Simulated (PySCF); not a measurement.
# C₅H₁₁B: spin-spin couplings at several levels of theory, part 2 of 2

PySCF 2.14.0. Atoms count from 0. The steps go on from the part before.

## Step 4: Spin-spin couplings: B3LYP/def2-TZVP

What the job is given:

```
{"job": {"kind": "j", "xc": "B3LYP", "basis": "def2-TZVP"}, "charge": 0, "multiplicity": 1}
B     -0.877266     1.699509     0.728920
C     -0.589753     0.374560    -0.019512
C     -1.178958    -0.997469     0.397260
C      0.114036    -1.670193    -0.101732
C      0.812283    -0.290871    -0.152586
C      1.749968    -0.025268     1.010396
H     -1.976035     1.905397     1.198087
H     -0.047440     2.580330     0.796185
H     -0.968527     0.635771    -1.035455
H     -1.308934    -1.083524     1.486985
H     -2.122293    -1.303929    -0.078401
H     -0.007107    -2.112289    -1.102324
H      0.572062    -2.425353     0.556505
H      1.334607    -0.076568    -1.099206
H      1.251974    -0.216461     1.976230
H      2.636198    -0.677729     0.960404
H      2.099422     1.018479     1.016436
```

Method: B3LYP/def2-TZVP indirect spin-spin coupling, non-relativistic, gas phase.

Output:

```text
coarse grid: 13336 points
cycle   1  E = -221.9840783116  dE =  3.703e-01  |g| = 4.675e-01  |ddm| = 2.873e+00
cycle   2  E = -221.9429047061  dE =  4.117e-02  |g| = 6.197e-01  |ddm| = 1.093e+00
cycle   3  E = -222.0436390499  dE = -1.007e-01  |g| = 6.545e-02  |ddm| = 7.528e-01
cycle   4  E = -222.0444931139  dE = -8.541e-04  |g| = 2.851e-02  |ddm| = 7.849e-02
cycle   5  E = -222.0446749694  dE = -1.819e-04  |g| = 7.331e-03  |ddm| = 2.316e-02
cycle   6  E = -222.0446872632  dE = -1.229e-05  |g| = 1.012e-03  |ddm| = 6.756e-03
cycle   7  E = -222.0446875452  dE = -2.820e-07  |g| = 1.802e-04  |ddm| = 1.618e-03
final grid: 126344 points
cycle   8  E = -222.0374254908  dE = -7.283e-05  |g| = 6.527e-03  |ddm| = 1.189e-01
cycle   9  E = -222.0374160734  dE =  9.417e-06  |g| = 8.868e-03  |ddm| = 1.560e-02
cycle  10  E = -222.0374362804  dE = -2.021e-05  |g| = 7.046e-04  |ddm| = 8.555e-03
cycle  11  E = -222.0374363866  dE = -1.062e-07  |g| = 2.321e-04  |ddm| = 7.911e-04
cycle  12  E = -222.0374363982  dE = -1.164e-08  |g| = 6.737e-05  |ddm| = 2.097e-04
cycle  13  E = -222.0374363993  dE = -1.026e-09  |g| = 1.097e-05  |ddm| = 6.602e-05
cycle  14  E = -222.0374363993  dE = -3.456e-11  |g| = 1.967e-06  |ddm| = 2.140e-05
converged SCF energy = -222.0374363993

Indirect spin-spin couplings (Hz)
  i      j    bonds     total        FC       PSO       DSO        SD
  0 B    1 C    1     56.600    59.087    -2.808     0.202     0.119
  0 B    2 C    2     -1.376    -1.124    -0.152    -0.025    -0.075
  0 B    3 C    3      6.557     6.551     0.113    -0.097    -0.010
  0 B    4 C    2     -1.724    -1.438    -0.206    -0.015    -0.065
  0 B    5 C    3      4.452     4.522    -0.053     0.015    -0.033
  0 B    6 H    1    128.825   129.755    -1.711     0.419     0.361
  0 B    7 H    1    127.801   128.715    -1.717     0.437     0.366
  0 B    8 H    2     -5.563    -5.943     0.073    -0.062     0.369
  0 B    9 H    3      5.290     5.342    -0.075     0.025    -0.003
  0 B   10 H    3      0.626     0.816     0.121    -0.301    -0.010
  0 B   11 H    4     -0.492    -0.457     0.374    -0.450     0.040
  0 B   12 H    4      2.531     2.587     0.332    -0.400     0.013
  0 B   13 H    3      0.762     0.931     0.135    -0.305     0.001
  0 B   15 H    4      0.261     0.379     0.283    -0.389    -0.012
  1 C    2 C    1     25.014    23.993     0.796     0.225         -
  1 C    3 C    2     -7.727    -7.612    -0.165     0.051         -
  1 C    4 C    1     25.876    24.860     0.763     0.252         -
  1 C    5 C    2      0.603     0.691    -0.103     0.015         -
  1 C    6 H    2      4.863     5.351    -0.434    -0.054         -
  1 C    7 H    2      4.462     4.950    -0.435    -0.053         -
  1 C    8 H    1    104.968   102.210     1.700     1.058         -
  1 C    9 H    2     -1.619    -1.858     0.324    -0.085         -
  1 C   10 H    2     -2.894    -3.065     0.347    -0.177         -
  1 C   11 H    3      0.759     0.865     0.084    -0.190         -
  1 C   12 H    3      7.000     7.179     0.260    -0.438         -
  1 C   13 H    2     -2.601    -2.771     0.273    -0.103         -
  1 C   14 H    3      2.733     2.672    -0.052     0.113         -
  1 C   15 H    3     11.980    12.082     0.290    -0.392         -
  1 C   16 H    3      2.370     2.414    -0.044    -0.001         -
  2 C    3 C    1     27.415    26.607     0.604     0.205         -
  2 C    4 C    2     -6.155    -5.989    -0.217     0.051         -
  2 C    5 C    3      0.043     0.030     0.040    -0.026         -
  2 C    6 H    3      5.585     5.581    -0.018     0.023         -
  2 C    7 H    3      7.225     7.333     0.163    -0.271         -
  2 C    8 H    2     -5.688    -5.952     0.331    -0.066         -
  2 C    9 H    1    130.457   128.565     1.028     0.864         -
  2 C   10 H    1    135.532   133.774     0.940     0.818         -
  2 C   11 H    2     -3.260    -3.413     0.314    -0.161         -
  2 C   12 H    2     -2.388    -2.524     0.350    -0.214         -
  2 C   13 H    3      7.201     7.374     0.269    -0.441         -
  2 C   14 H    4     -0.527    -0.553    -0.107     0.133         -
  2 C   15 H    4     -0.642    -0.596     0.247    -0.293         -
  2 C   16 H    4     -0.513    -0.454     0.244    -0.303         -
  3 C    4 C    1     27.697    26.958     0.507     0.233         -
  3 C    5 C    2     -0.516    -0.374    -0.147     0.005         -
  3 C    6 H    4     -0.516    -0.478     0.218    -0.256         -
  3 C    8 H    3      0.959     1.023     0.083    -0.146         -
  3 C    9 H    2     -3.135    -3.293     0.307    -0.150         -
  3 C   10 H    2     -2.858    -2.986     0.357    -0.228         -
  3 C   11 H    1    129.732   127.800     1.074     0.858         -
  3 C   12 H    1    132.875   131.052     0.962     0.862         -
  3 C   13 H    2     -2.672    -2.777     0.259    -0.154         -
  3 C   14 H    3      2.365     2.374    -0.075     0.066         -
  3 C   15 H    3      3.446     3.454     0.004    -0.012         -
  3 C   16 H    3     12.339    12.455     0.301    -0.418         -
  4 C    5 C    1     35.802    36.204    -0.614     0.212         -
  4 C    6 H    3      7.321     7.437     0.142    -0.258         -
  4 C    7 H    3      4.443     4.455    -0.049     0.037         -
  4 C    8 H    2     -4.478    -4.751     0.268     0.005         -
  4 C    9 H    3      0.447     0.569     0.056    -0.178         -
  4 C   10 H    3      9.293     9.482     0.243    -0.432         -
  4 C   11 H    2     -2.835    -2.972     0.225    -0.088         -
  4 C   12 H    2     -2.528    -2.762     0.375    -0.141         -
  4 C   13 H    1    133.846   132.016     0.783     1.047         -
  4 C   14 H    2     -3.545    -3.528     0.054    -0.071         -
  4 C   15 H    2     -2.953    -2.930     0.067    -0.090         -
  4 C   16 H    2     -3.389    -3.357     0.055    -0.086         -
  5 C    7 H    4      0.414     0.377    -0.065     0.103         -
  5 C    8 H    3      8.246     8.349     0.279    -0.382         -
  5 C    9 H    4     -0.356    -0.325    -0.040     0.009         -
  5 C   10 H    4     -0.740    -0.654     0.311    -0.397         -
  5 C   11 H    3      6.277     6.389     0.275    -0.388         -
  5 C   12 H    3      6.558     6.513    -0.053     0.098         -
  5 C   13 H    2     -0.795    -0.728     0.084    -0.152         -
  5 C   14 H    1    121.195   119.083     1.396     0.716         -
  5 C   15 H    1    124.355   122.315     1.386     0.654         -
  5 C   16 H    1    125.438   123.437     1.339     0.662         -
  6 H    7 H    2      4.259     4.902     1.116    -1.759         -
  6 H    8 H    3     -1.424    -1.321     0.558    -0.660         -
  6 H    9 H    4     -0.180    -0.275    -0.295     0.390         -
  6 H   10 H    4     -0.244    -0.215     0.136    -0.165         -
  6 H   11 H    5     -0.230    -0.024     0.872    -1.078         -
  6 H   13 H    4     -0.714    -0.405     0.962    -1.271         -
  6 H   15 H    5     -0.179     0.074     0.887    -1.139         -
  6 H   16 H    5     -0.203    -0.018     0.375    -0.561         -
  7 H    8 H    3     -1.551    -1.397     0.643    -0.798         -
  7 H    9 H    4     -0.567    -0.345     0.538    -0.760         -
  7 H   10 H    4     -0.799    -0.476     0.962    -1.285         -
  7 H   11 H    5     -0.228    -0.010     0.909    -1.127         -
  7 H   12 H    5     -0.234    -0.034     0.842    -1.042         -
  7 H   13 H    4     -0.332    -0.282     0.218    -0.269         -
  7 H   15 H    5     -0.156     0.026     0.758    -0.940         -
  7 H   16 H    5      0.368     0.088    -1.209     1.490         -
  8 H    9 H    3     10.127    10.601     1.954    -2.429         -
  8 H   10 H    3      9.440     9.295    -0.069     0.214         -
  8 H   11 H    4     -0.226    -0.213    -0.105     0.092         -
  8 H   12 H    4     -1.482    -1.006     1.663    -2.140         -
  8 H   13 H    3      7.419     7.211    -0.292     0.501         -
  8 H   14 H    4     -0.530    -0.193     1.337    -1.674         -
  8 H   15 H    4      1.267     1.585     1.348    -1.666         -
  8 H   16 H    4     -0.433    -0.242     0.792    -0.983         -
  9 H   10 H    2    -10.719   -10.690     2.109    -2.138         -
  9 H   11 H    3      9.322     9.838     1.963    -2.478         -
  9 H   12 H    3      8.323     8.238     0.026     0.059         -
  9 H   13 H    4     -1.306    -0.816     1.737    -2.227         -
  9 H   14 H    5      0.391     0.113    -1.329     1.607         -
 10 H   11 H    3      8.913     8.841     0.094    -0.022         -
 10 H   12 H    3      1.846     2.204     1.455    -1.813         -
 10 H   13 H    4      1.737     2.069     1.272    -1.605         -
 10 H   14 H    5     -0.352    -0.108     0.955    -1.199         -
 10 H   15 H    5     -0.389    -0.098     1.205    -1.496         -
 10 H   16 H    5     -0.419    -0.121     1.227    -1.525         -
 11 H   12 H    2    -10.365   -10.316     2.106    -2.155         -
 11 H   13 H    3      8.385     8.250    -0.134     0.270         -
 11 H   14 H    4     -0.619    -0.273     1.326    -1.671         -
 11 H   15 H    4     -0.425    -0.240     0.733    -0.917         -
 11 H   16 H    4      0.865     1.196     1.367    -1.698         -
 12 H   13 H    3      1.643     1.978     1.461    -1.796         -
 12 H   16 H    4     -0.247     0.078     1.226    -1.551         -
 13 H   14 H    3     13.338    13.941     2.104    -2.707         -
 13 H   15 H    3      3.295     3.320     0.381    -0.406         -
 13 H   16 H    3      3.686     3.696     0.322    -0.332         -
 14 H   15 H    2    -11.828   -11.690     2.107    -2.245         -
 14 H   16 H    2    -11.379   -11.242     2.089    -2.225         -
 15 H   16 H    2    -11.826   -11.647     2.241    -2.420         -
```

It took 41 s on 1 thread, shared host.

This basis has no tight s functions, so the Fermi-contact terms are rough.

This run: J(C2,H10) 135.5 Hz, J(C4,H13) 133.8 Hz, J(C3,H12) 132.9 Hz (means over like pairs).

## Step 5: Indirect couplings: B3LYP/6-31G*

The job, as its differences from that of step 4:

```diff
@@ -1,2 +1,2 @@
-{"job": {"kind": "j", "xc": "B3LYP", "basis": "def2-TZVP"}, "charge": 0, "multiplicity": 1}
+{"job": {"kind": "j", "xc": "B3LYP", "basis": "6-31G*"}, "charge": 0, "multiplicity": 1}
 B     -0.877266     1.699509     0.728920
```

Method: B3LYP/6-31G* indirect spin-spin coupling, non-relativistic, gas phase.

Output:

```text
coarse grid: 13336 points
cycle   1  E = -221.9377358876  dE =  3.868e-01  |g| = 4.546e-01  |ddm| = 3.468e+00
cycle   2  E = -221.9094122631  dE =  2.832e-02  |g| = 5.689e-01  |ddm| = 1.154e+00
cycle   3  E = -221.9967586063  dE = -8.735e-02  |g| = 5.092e-02  |ddm| = 6.935e-01
cycle   4  E = -221.9973138614  dE = -5.553e-04  |g| = 2.017e-02  |ddm| = 6.992e-02
cycle   5  E = -221.9974101918  dE = -9.633e-05  |g| = 5.550e-03  |ddm| = 2.103e-02
cycle   6  E = -221.9974177330  dE = -7.541e-06  |g| = 7.459e-04  |ddm| = 5.888e-03
final grid: 126344 points
cycle   7  E = -221.9524369973  dE = -2.425e-05  |g| = 6.539e-03  |ddm| = 2.273e-02
cycle   8  E = -221.9524285072  dE =  8.490e-06  |g| = 8.727e-03  |ddm| = 1.641e-02
cycle   9  E = -221.9524487131  dE = -2.021e-05  |g| = 4.646e-04  |ddm| = 9.449e-03
cycle  10  E = -221.9524487601  dE = -4.703e-08  |g| = 1.503e-04  |ddm| = 5.480e-04
cycle  11  E = -221.9524487655  dE = -5.346e-09  |g| = 3.069e-05  |ddm| = 1.448e-04
cycle  12  E = -221.9524487657  dE = -2.354e-10  |g| = 5.669e-06  |ddm| = 4.335e-05
converged SCF energy = -221.9524487657

Indirect spin-spin couplings (Hz)
  i      j    bonds     total        FC       PSO       DSO        SD
  0 B    1 C    1     64.890    66.861    -2.323     0.201     0.150
  0 B    2 C    2     -1.189    -1.001    -0.097    -0.025    -0.067
  0 B    3 C    3      5.844     5.847     0.104    -0.097    -0.010
  0 B    4 C    2     -1.273    -1.059    -0.143    -0.015    -0.057
  0 B    5 C    3      2.927     2.960    -0.019     0.015    -0.030
  0 B    6 H    1    142.926   143.837    -1.805     0.469     0.425
  0 B    7 H    1    142.097   142.993    -1.813     0.488     0.430
  0 B    8 H    2     -0.680    -1.032     0.077    -0.050     0.325
  0 B    9 H    3      4.268     4.310    -0.067     0.027    -0.002
  0 B   10 H    3      0.401     0.638     0.072    -0.299    -0.010
  0 B   11 H    4     -0.443    -0.334     0.303    -0.448     0.036
  0 B   12 H    4      2.350     2.465     0.276    -0.398     0.008
  0 B   13 H    3      0.662     0.873     0.093    -0.303    -0.002
  1 C    2 C    1     41.538    40.494     0.817     0.228         -
  1 C    3 C    2     -6.383    -6.333    -0.102     0.053         -
  1 C    4 C    1     44.657    43.608     0.794     0.255         -
  1 C    5 C    2     -0.488    -0.446    -0.057     0.016         -
  1 C    6 H    2      3.462     3.923    -0.411    -0.050         -
  1 C    7 H    2      2.966     3.426    -0.410    -0.049         -
  1 C    8 H    1    129.658   127.376     1.185     1.097         -
  1 C    9 H    2     -1.576    -1.782     0.283    -0.077         -
  1 C   10 H    2     -3.214    -3.325     0.280    -0.169         -
  1 C   11 H    3      0.898     1.019     0.062    -0.183         -
  1 C   12 H    3      6.520     6.734     0.219    -0.432         -
  1 C   13 H    2     -2.993    -3.134     0.237    -0.095         -
  1 C   14 H    3      2.346     2.249    -0.020     0.116         -
  1 C   15 H    3     10.654    10.795     0.248    -0.389         -
  1 C   16 H    3      2.069     2.097    -0.029     0.000         -
  2 C    3 C    1     42.866    42.026     0.633     0.207         -
  2 C    4 C    2     -6.772    -6.672    -0.152     0.052         -
  2 C    5 C    3      0.176     0.153     0.049    -0.026         -
  2 C    6 H    3      4.990     4.975    -0.009     0.024         -
  2 C    7 H    3      6.342     6.470     0.140    -0.268         -
  2 C    8 H    2     -5.611    -5.859     0.308    -0.059         -
  2 C    9 H    1    151.089   149.581     0.606     0.903         -
  2 C   10 H    1    151.160   149.764     0.537     0.859         -
  2 C   11 H    2     -3.207    -3.328     0.274    -0.153         -
  2 C   12 H    2     -2.720    -2.811     0.299    -0.207         -
  2 C   13 H    3      6.599     6.797     0.238    -0.436         -
  2 C   14 H    4     -0.395    -0.466    -0.064     0.135         -
  2 C   15 H    4     -0.601    -0.523     0.212    -0.290         -
  2 C   16 H    4     -0.448    -0.359     0.211    -0.300         -
  3 C    4 C    1     44.353    43.518     0.601     0.234         -
  3 C    5 C    2     -1.461    -1.386    -0.080     0.005         -
  3 C    6 H    4     -0.427    -0.367     0.195    -0.254         -
  3 C    8 H    3      0.878     0.920     0.100    -0.142         -
  3 C    9 H    2     -2.993    -3.109     0.259    -0.142         -
  3 C   10 H    2     -3.168    -3.247     0.300    -0.221         -
  3 C   11 H    1    149.934   148.387     0.649     0.899         -
  3 C   12 H    1    148.969   147.507     0.558     0.904         -
  3 C   13 H    2     -2.956    -3.048     0.239    -0.147         -
  3 C   14 H    3      2.078     2.058    -0.049     0.069         -
  3 C   15 H    3      2.992     2.997     0.006    -0.010         -
  3 C   16 H    3     10.677    10.834     0.258    -0.415         -
  4 C    5 C    1     50.812    51.054    -0.455     0.213         -
  4 C    6 H    3      6.495     6.630     0.120    -0.255         -
  4 C    7 H    3      4.164     4.157    -0.032     0.039         -
  4 C    8 H    2     -4.569    -4.839     0.260     0.010         -
  4 C    9 H    3      0.580     0.702     0.051    -0.173         -
  4 C   10 H    3      8.186     8.408     0.205    -0.427         -
  4 C   11 H    2     -2.728    -2.850     0.204    -0.082         -
  4 C   12 H    2     -2.719    -2.895     0.310    -0.135         -
  4 C   13 H    1    151.055   149.556     0.408     1.091         -
  4 C   14 H    2     -2.809    -2.743    -0.003    -0.063         -
  4 C   15 H    2     -2.971    -2.950     0.064    -0.084         -
  4 C   16 H    2     -3.262    -3.235     0.053    -0.080         -
  5 C    7 H    4      0.467     0.402    -0.039     0.104         -
  5 C    8 H    3      6.942     7.074     0.248    -0.379         -
  5 C    9 H    4     -0.293    -0.278    -0.026     0.011         -
  5 C   10 H    4     -0.629    -0.503     0.268    -0.394         -
  5 C   11 H    3      5.359     5.508     0.236    -0.385         -
  5 C   12 H    3      5.756     5.666    -0.010     0.100         -
  5 C   13 H    2     -1.273    -1.220     0.091    -0.144         -
  5 C   14 H    1    139.781   138.082     0.941     0.758         -
  5 C   15 H    1    140.665   139.007     0.962     0.696         -
  5 C   16 H    1    142.646   141.025     0.917     0.703         -
  6 H    7 H    2      2.045     3.228     0.510    -1.694         -
  6 H    8 H    3     -1.855    -1.488     0.260    -0.627         -
  6 H   10 H    4     -0.286    -0.157     0.027    -0.156         -
  6 H   11 H    5     -0.421    -0.034     0.681    -1.068         -
  6 H   12 H    5     -0.328     0.032     0.625    -0.985         -
  6 H   13 H    4     -0.849    -0.313     0.723    -1.258         -
  6 H   15 H    5     -0.387     0.075     0.667    -1.129         -
  6 H   16 H    5     -0.310     0.000     0.240    -0.551         -
  7 H    8 H    3     -2.018    -1.588     0.335    -0.764         -
  7 H    9 H    4     -0.707    -0.321     0.360    -0.747         -
  7 H   10 H    4     -0.899    -0.341     0.713    -1.272         -
  7 H   11 H    5     -0.432    -0.027     0.712    -1.117         -
  7 H   12 H    5     -0.428    -0.047     0.653    -1.033         -
  7 H   13 H    4     -0.405    -0.246     0.098    -0.258         -
  7 H   15 H    5     -0.267     0.097     0.566    -0.929         -
  7 H   16 H    5      0.778     0.220    -0.925     1.483         -
  8 H    9 H    3     10.135    11.084     1.451    -2.400         -
  8 H   10 H    3      9.794     9.804    -0.245     0.235         -
  8 H   11 H    4     -0.254    -0.188    -0.171     0.105         -
  8 H   12 H    4     -1.835    -1.017     1.303    -2.122         -
  8 H   13 H    3      7.941     7.831    -0.411     0.520         -
  8 H   14 H    4     -0.776    -0.158     1.039    -1.657         -
  8 H   15 H    4      1.147     1.737     1.063    -1.654         -
  8 H   16 H    4     -0.596    -0.201     0.576    -0.971         -
  9 H   10 H    2    -14.105   -13.233     1.182    -2.053         -
  9 H   11 H    3      8.952     9.986     1.416    -2.450         -
  9 H   12 H    3      8.680     8.785    -0.187     0.083         -
  9 H   13 H    4     -1.657    -0.800     1.350    -2.207         -
  9 H   14 H    5      0.728     0.164    -1.043     1.607         -
  9 H   15 H    5     -0.243     0.102     0.447    -0.792         -
  9 H   16 H    5     -0.247     0.113     0.477    -0.837         -
 10 H   11 H    3      9.141     9.268    -0.130     0.004         -
 10 H   12 H    3      1.397     2.196     0.989    -1.787         -
 10 H   13 H    4      1.536     2.153     0.970    -1.587         -
 10 H   14 H    5     -0.526    -0.077     0.739    -1.187         -
 10 H   15 H    5     -0.643    -0.098     0.940    -1.485         -
 10 H   16 H    5     -0.675    -0.119     0.959    -1.514         -
 11 H   12 H    2    -13.687   -12.797     1.179    -2.069         -
 11 H   13 H    3      8.724     8.733    -0.301     0.292         -
 11 H   14 H    4     -0.943    -0.285     0.997    -1.655         -
 11 H   15 H    4     -0.630    -0.222     0.497    -0.905         -
 11 H   16 H    4      0.693     1.319     1.058    -1.684         -
 12 H   13 H    3      1.173     1.931     1.011    -1.769         -
 12 H   16 H    4     -0.548     0.061     0.926    -1.535         -
 13 H   14 H    3     12.917    14.035     1.557    -2.674         -
 13 H   15 H    3      2.874     3.174     0.077    -0.377         -
 13 H   16 H    3      3.283     3.555     0.032    -0.304         -
 14 H   15 H    2    -15.332   -14.349     1.186    -2.170         -
 14 H   16 H    2    -15.182   -14.205     1.171    -2.148         -
 15 H   16 H    2    -15.222   -14.195     1.315    -2.342         -
```

Wall time 13 s (1 thread, shared host).

The basis is not made for couplings: without tight functions at the nuclei these values are rough.

This run: J(C2,H10) 151.2 Hz, J(C2,H9) 151.1 Hz, J(C4,H13) 151.1 Hz (means over like pairs).

## Step 6: Run by run: spin-spin couplings

Couplings (Hz), each a mean over the pairs like the one named, with basis size and wall time:

| run | C2–H10 | C3–H12 | C4–H13 | B0–H6 | C2–H9 | C3–H11 | C5–H14 | functions | time |
| --- | --- | --- | --- | --- | --- | --- | --- | --- | --- |
| B3LYP/pcJ-0 | 122.9 | 121.6 | 121.2 | 120.4 | 119.7 | 117.7 | 113.0 | 111 | 11 s |
| B3LYP/def2-TZVP | 135.5 | 132.9 | 133.8 | 128.3 | 130.5 | 129.7 | 123.7 | 252 | 41 s |
| B3LYP/6-31G* | 151.2 | 149.0 | 151.1 | 142.5 | 151.1 | 149.9 | 141.0 | 106 | 13 s |

## Step 7: What came out

The summary covers parts 1 to 2.

```
                                   quantity                     value
                                point group                        C1
       rotational constants (main isotopes)      4.40, 3.76, 2.41 GHz
largest coupling of the table (B3LYP/pcJ-0)  ¹J(C,H) C2–H10, 122.9 Hz
   range of J(C2,H10), mean over like pairs         122.9 to 151.2 Hz
```

In words: Single values in the summary come from the first run of each kind that ended normally (B3LYP/pcJ-0), which need not be the best level. Over 12 steps the energy fell by 0.097 eV; of the close pairs, B0–H7 changed most, 1.169 to 1.212 Å. In the run at B3LYP/pcJ-0, the largest coupling of the table is C2–H10, 122.9 Hz, of which the Fermi-contact term gives 121.4 Hz. Couplings across rotatable bonds belong to this one conformer; where others are populated, the observed values are averages. The coupling C2–H10, as a mean over pairs of its kind, runs from 122.9 Hz (B3LYP/pcJ-0) to 151.2 Hz (B3LYP/6-31G*). Couplings from bases without tight functions are rough.
